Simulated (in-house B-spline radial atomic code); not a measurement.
# N⁺: density, ELF and screening along the radius

Aim: the shell structure of N⁺ in the radial density, the electron localisation function and the screened nuclear charge, under several settings.

The numbers are computed with in-house B-spline radial atomic code version 1 (several methods, spin-polarised, as named in each step; spherical all-electron atom at the radial basis limit), except any that are marked as measured or tabulated.

## 1. The atom as given

```
element       : nitrogen (Z = 7)
charge        : +1
electrons     : 6
configuration : [He] 2s1 2p2 3d1
nucleus       : point (non-relativistic runs) or finite (X2C runs)
```

The outer shells:

[He] 2s1 2p2 3d1
```
[He] core
2s [↑ ]
2p [↑ ][↑ ][  ]
3d [↑ ][  ][  ][  ][  ]
```

Where spins are not typed, each open shell is filled with up spins first.

## 2. r2SCAN, X2C, [He] 2s1 2p2 3d1

Input settings:

```ini
Z = 7
electrons = 6.0
configuration = [He] 2s1 2p2 3d1
hamiltonian = x2c
method = r2scan
spin_polarised = True
nucleus = fermi
rms_radius = 2.5582
mass_number = 14
atomic_mass = 14.00307400425
speed_of_light = 137.035999084
```

On the command line:

```bash
$ python run_scf.py task.json out
```

One command runs all members of the session, one after another, from task.json.

From the run's result record (rounded, not every field):

```text
{
  "status": "converged",
  "scf [iteration, energy, orbital gradient]": [
    [1, -52.9525925866, 0.0138],
    [2, -52.9537267398, 0.000581],
    [3, -52.9537348304, 0.000289],
    [4, -52.9537364499, 0.000161],
    [5, -52.9537369484, 2.07e-05],
    [6, -52.953736958, 4.76e-06],
    [7, -52.9537369588, 2.12e-07]
  ],
  "energy [hartree]": {"total": -52.9537369588, "kinetic": 52.9214982121, "nuclear": -119.678838648, "coulomb": 19.8702957225, "xc": -6.0666922452},
  "orbitals [hartree, bohr; first row names the columns]": [
    ["name", "occ", "eps", "<r>", "<r^2>", "<1/r>", "r_max"],
    ["1s up", 1.0, -15.49141, 0.22933, 0.071221, 6.6546, 0.14812],
    ["1s down", 1.0, -15.389732, 0.22828, 0.070321, 6.6696, 0.14807],
    ["2s up", 1.0, -1.7007667, 1.158, 1.585, 1.2529, 0.94987],
    ["2p up", 2.0, -1.2327295, 1.1328, 1.5836, 1.1424, 0.86327],
    ["3d up", 1.0, -0.16164423, 4.8284, 27.216, 0.25074, 4.1091]
  ],
  "sum_r [bohr^k]": {"-1": 17.11259, "1": 8.709563, "2": 32.10974},
  "radius_at_0.001 [bohr]": 4.134,
  "radius_enclosing_fraction [bohr]": {"0.5": 0.8655, "0.9": 4.12, "0.99": 8.183},
  "slater [hartree]": {
    "F0(2p up,2p up)": 0.80717,
    "F2(2p up,2p up)": 0.37734,
    "F0(2p up,3d up)": 0.24844,
    "F2(2p up,3d up)": 0.039157,
    "G1(2p up,3d up)": 0.024507,
    "G3(2p up,3d up)": 0.013799,
    "F0(3d up,3d up)": 0.18706,
    "F2(3d up,3d up)": 0.093903,
    "F4(3d up,3d up)": 0.060194
  }
}
```

Run time: 0.3 s. Hardware: 1 thread, shared host.

radius_at_0.001 is where the density falls to 0.001 electrons per bohr³. Meta-GGA runs start from a PBE run whose iterations are not counted.

Fields along the radius, from the same record (one point in 2):

| r (bohr) | 4πr²n (1/bohr) | ELF | screened charge r·V (e) | reduced gradient s | 4πr²(n↑−n↓) |
| --- | --- | --- | --- | --- | --- |
| 0.0262 | 1.231 | 1.000 | 6.558 | 0.4425 | 0.03905 |
| 0.0380 | 2.190 | 1.000 | 6.368 | 0.4613 | 0.06918 |
| 0.0550 | 3.615 | 1.000 | 6.109 | 0.4943 | 0.1133 |
| 0.0795 | 5.374 | 0.9999 | 5.768 | 0.5481 | 0.1662 |
| 0.115 | 6.907 | 0.9997 | 5.345 | 0.6365 | 0.2106 |
| 0.167 | 7.217 | 0.9975 | 4.858 | 0.7878 | 0.2310 |
| 0.241 | 5.706 | 0.9587 | 4.357 | 1.038 | 0.2796 |
| 0.349 | 3.333 | 0.3967 | 3.847 | 1.316 | 0.5682 |
| 0.505 | 2.135 | 0.1225 | 3.306 | 0.8480 | 1.357 |
| 0.730 | 2.457 | 0.6062 | 2.713 | 0.4442 | 2.362 |
| 1.06 | 2.465 | 0.8493 | 2.142 | 0.7414 | 2.462 |
| 1.53 | 1.362 | 0.7314 | 1.736 | 1.340 | 1.362 |
| 2.21 | 0.4095 | 0.08607 | 1.485 | 2.124 | 0.4095 |
| 3.20 | 0.2100 | 0.02653 | 1.288 | 0.8878 | 0.2100 |
| 4.64 | 0.2055 | 0.06744 | 1.119 | 1.017 | 0.2055 |
| 6.71 | 0.1028 | 0.04595 | 1.026 | 2.258 | 0.1028 |
| 9.71 | 0.01491 | 0.005971 | 1.002 | 6.712 | 0.01491 |
| 14.0 | 0.0003888 | 0.00008 | 1.000 | 31.55 | 0.0003888 |

## 3. LDA (VWN5), non-rel., [He] 2s2 2p1 3d1

Input settings:

```ini
Z = 7
electrons = 6.0
configuration = [He] 2s2 2p1 3d1
hamiltonian = nr
method = lda,vwn
spin_polarised = True
```

Results of the run:

```text
{
  "status": "converged",
  "iterations": 9,
  "energy [hartree]": {"total": -52.720897262, "kinetic": 52.4859031531, "nuclear": -119.419360555, "coulomb": 19.6290014601, "xc": -5.41644131982},
  "orbitals [hartree, bohr; first row names the columns]": [
    ["name", "occ", "eps", "<r>"],
    ["1s up", 1.0, -15.212536, 0.23127],
    ["1s down", 1.0, -15.178734, 0.23073],
    ["2s up", 1.0, -1.5837482, 1.1771],
    ["2s down", 1.0, -1.4985475, 1.1917],
    ["2p up", 1.0, -1.1735079, 1.1369],
    ["3d up", 1.0, -0.17197085, 4.6262]
  ],
  "sum_r [bohr^k]": {"-1": 17.05991, "1": 8.593895, "2": 30.07004}
}
```

Run time: 0.09 s. Hardware: 1 thread, shared host.

Fields along the radius, from the same record (one point in 4):

| r (bohr) | 4πr²n (1/bohr) | ELF | screened charge r·V (e) | reduced gradient s | 4πr²(n↑−n↓) |
| --- | --- | --- | --- | --- | --- |
| 0.0260 | 1.222 | 1.000 | 6.563 | 0.4302 | -0.0003656 |
| 0.0542 | 3.587 | 1.000 | 6.123 | 0.4874 | -0.0002446 |
| 0.113 | 6.937 | 0.9999 | 5.375 | 0.6299 | 0.01061 |
| 0.236 | 5.782 | 0.9782 | 4.410 | 1.051 | 0.1147 |
| 0.492 | 1.899 | 0.06164 | 3.391 | 0.9359 | 0.5447 |
| 1.03 | 2.596 | 0.9035 | 2.195 | 0.6708 | 0.7936 |
| 2.14 | 0.4953 | 0.08452 | 1.484 | 2.015 | 0.2341 |
| 4.47 | 0.2142 | 0.06696 | 1.117 | 1.034 | 0.2138 |
| 9.33 | 0.01530 | 0.005859 | 1.002 | 6.708 | 0.01530 |

## 4. PBE0, X2C, [He] 2s1 2p3

Input settings:

```ini
Z = 7
electrons = 6.0
configuration = [He] 2s1 2p3
hamiltonian = x2c
method = pbe0
spin_polarised = True
nucleus = fermi
rms_radius = 2.5582
mass_number = 14
atomic_mass = 14.00307400425
speed_of_light = 137.035999084
```

Results of the run:

```text
{
  "status": "converged",
  "iterations": 8,
  "energy [hartree]": {"total": -53.8287273498, "kinetic": 53.7868142043, "nuclear": -123.642154501, "coulomb": 22.530572749, "exact_exchange": -1.61222560579, "xc": -4.89173419596},
  "orbitals [hartree, bohr; first row names the columns]": [
    ["name", "occ", "eps", "<r>"],
    ["1s up", 1.0, -15.136096, 0.22966],
    ["1s down", 1.0, -15.016471, 0.22867],
    ["2s up", 1.0, -1.3992387, 1.2218],
    ["2p up", 3.0, -0.9211367, 1.24]
  ],
  "sum_r [bohr^k]": {"-1": 17.67872, "1": 5.400086, "2": 7.699379}
}
```

Run time: 0.2 s. Hardware: 1 thread, shared host.

Fields along the radius, from the same record (one point in 4):

| r (bohr) | 4πr²n (1/bohr) | ELF | screened charge r·V (e) | reduced gradient s | 4πr²(n↑−n↓) |
| --- | --- | --- | --- | --- | --- |
| 0.0185 | 0.6828 | 1.000 | 6.675 | 0.4370 | 0.01878 |
| 0.0346 | 1.896 | 1.000 | 6.402 | 0.4566 | 0.05203 |
| 0.0645 | 4.333 | 0.9999 | 5.935 | 0.5151 | 0.1183 |
| 0.120 | 6.998 | 0.9994 | 5.222 | 0.6490 | 0.1961 |
| 0.225 | 6.138 | 0.9688 | 4.318 | 0.9691 | 0.2992 |
| 0.419 | 2.702 | 0.1592 | 3.342 | 1.120 | 1.087 |
| 0.781 | 2.980 | 0.7203 | 2.200 | 0.4217 | 2.921 |
| 1.46 | 2.064 | 0.8529 | 1.266 | 1.027 | 2.064 |
| 2.72 | 0.2041 | 0.2992 | 1.012 | 3.532 | 0.2041 |

## 5. r2SCAN, X2C, [He] 2s2 2p1 3p1

Settings: those of step 4 with these lines changed.

```diff
@@ -2,5 +2,5 @@
 electrons = 6.0
-configuration = [He] 2s1 2p3
+configuration = [He] 2s2 2p1 3p1
 hamiltonian = x2c
-method = pbe0
+method = r2scan
 spin_polarised = True
```

Results of the run:

```text
{
  "status": "converged",
  "iterations": 8,
  "energy [hartree]": {"total": -53.2505285305, "kinetic": 53.1874039229, "nuclear": -120.400965016, "coulomb": 19.8446333955, "xc": -5.88160083298},
  "orbitals [hartree, bohr; first row names the columns]": [
    ["name", "occ", "eps", "<r>"],
    ["1s up", 1.0, -15.478664, 0.22908],
    ["1s down", 1.0, -15.437348, 0.22828],
    ["2s up", 1.0, -1.6179142, 1.1662],
    ["2s down", 1.0, -1.4997058, 1.1943],
    ["2p up", 1.0, -1.1528774, 1.1448],
    ["3p up", 1.0, -0.25065711, 4.268]
  ],
  "sum_r [bohr^k]": {"-1": 17.21621, "1": 8.230623, "2": 25.79823}
}
```

Run time: 0.25 s. Hardware: 1 thread, shared host.

The record's radial tables, every 4th point:

| r (bohr) | 4πr²n (1/bohr) | ELF | screened charge r·V (e) | reduced gradient s | 4πr²(n↑−n↓) |
| --- | --- | --- | --- | --- | --- |
| 0.0254 | 1.204 | 1.000 | 6.569 | 0.4378 | 0.0004528 |
| 0.0527 | 3.524 | 1.000 | 6.138 | 0.4864 | 0.002053 |
| 0.109 | 6.899 | 0.9999 | 5.407 | 0.6207 | 0.01394 |
| 0.226 | 6.061 | 0.9848 | 4.455 | 1.017 | 0.1095 |
| 0.469 | 1.947 | 0.05980 | 3.446 | 1.066 | 0.5392 |
| 0.972 | 2.695 | 0.8950 | 2.260 | 0.6109 | 0.8650 |
| 2.01 | 0.5574 | 0.1126 | 1.506 | 2.063 | 0.1984 |
| 4.17 | 0.2790 | 0.4240 | 1.106 | 1.009 | 0.2782 |
| 8.65 | 0.01009 | 0.02678 | 1.001 | 9.331 | 0.01009 |

## 6. Results

| run | total energy (hartree) | highest level (eV) | radius holding 50 / 90 / 99 % (bohr) | radius at n = 0.001 (bohr) | ELF minima on the full grid (bohr) |
| --- | --- | --- | --- | --- | --- |
| r2SCAN, X2C, [He] 2s1 2p2 3d1 | -52.9537 | -4.399 | 0.866 / 4.12 / 8.18 | 4.13 | 0.51, 2.7 |
| LDA (VWN5), non-rel., [He] 2s2 2p1 3d1 | -52.7209 | -4.680 | 0.899 / 3.95 / 7.85 | 4.20 | 0.49, 2.6 |
| PBE0, X2C, [He] 2s1 2p3 | -53.8287 | -25.065 | 0.808 / 1.83 / 2.92 | 3.00 | 0.49 |
| r2SCAN, X2C, [He] 2s2 2p1 3p1 | -53.2505 | -6.821 | 0.891 / 3.80 / 6.84 | 4.51 | 0.47, 2.4 |

In the first run ELF has 2 minima on the grid, which mark the borders between shells. On the record's full grid the screened charge (r times the electrostatic potential) falls from 7.0 near the nucleus to 1.00 at 17 bohr; far out it tends to the net charge, 1. The radius that holds 99 % of the electrons runs from 2.92 bohr (PBE0, X2C, [He] 2s1 2p3) to 8.18 bohr (r2SCAN, X2C, [He] 2s1 2p2 3d1). The grid is coarse (about 20 % a step), so the places of minima are rough. For X2C runs ELF uses the non-relativistic kinetic energy density, and the fields carry no picture-change correction.
